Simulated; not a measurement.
# HfTeSe: the cost of one run

Computed with an electronic-structure code (DFT PBE, scalar-relativistic, plane waves, PAW, unless a step's input says otherwise).

### 1 The structure to begin with

It takes space group P4/mmm (No. 123, tetragonal). The conventional cell has a = 3.720 Å, b = 3.720 Å, c = 6.622 Å, α = 90.00°, β = 90.00°, γ = 90.00°. Hf (site symmetry 4/mmm) has 4 Se at 2.63 Å in its first shell of neighbours. Te (site symmetry 4/mmm) has 2 Se at 3.31 Å and 4 Te at 3.72 Å in its first shell of neighbours. Se (site symmetry 4/mmm) is surrounded by 4 Hf at 2.63 Å.

As a file:

```xyz
3
Lattice="3.7198 0.0000 0.0000 0.0000 3.7198 0.0000 0.0000 0.0000 6.6217" Properties=species:S:1:pos:R:3 pbc="T T T"
Hf    0.0000    0.0000    0.0000
Te    1.8599    1.8599    3.3109
Se    1.8599    1.8599    0.0000
```

The cell is invented: random cell by space group and Wyckoff sites (P4/mmm, No. 123). Its size is a rough estimate.

### 2 A first look at the guess

File input.yaml:

```yaml
crystal:
  lattice:
    - [3.71983931, 0.0, 0.0]
    - [0.0, 3.71983931, 0.0]
    - [0.0, 0.0, 6.62174358]
  atoms:
    - { symbol: Hf, position: [0.0, 0.0, 0.0] }
    - { symbol: Te, position: [0.5, 0.5, 0.5] }
    - { symbol: Se, position: [0.5, 0.5, 0.0] }
basis:
  ecutwfc: 420
kpoints:
  mp_grid: { grid: [6, 6, 4] }
hamiltonian:
  xc: pbe
scf:
  occupations: { method: gaussian, width: 0.1 }
  lower_state_search: "off"
output:
  forces: true
  stress: true
  eigenvalues: true
```

Launch:

```console
dft run input.yaml --threads 1 --pin off --max-ram 2560MiB --backend cpu --events-out ev --progress --plain --runs-dir out
```

Q: Estimate wall time and peak memory on 1 thread of Intel Xeon at 2.50GHz (Skylake/Cascade Lake), shared host.

About 13 s, with a peak of 0.44 GiB.
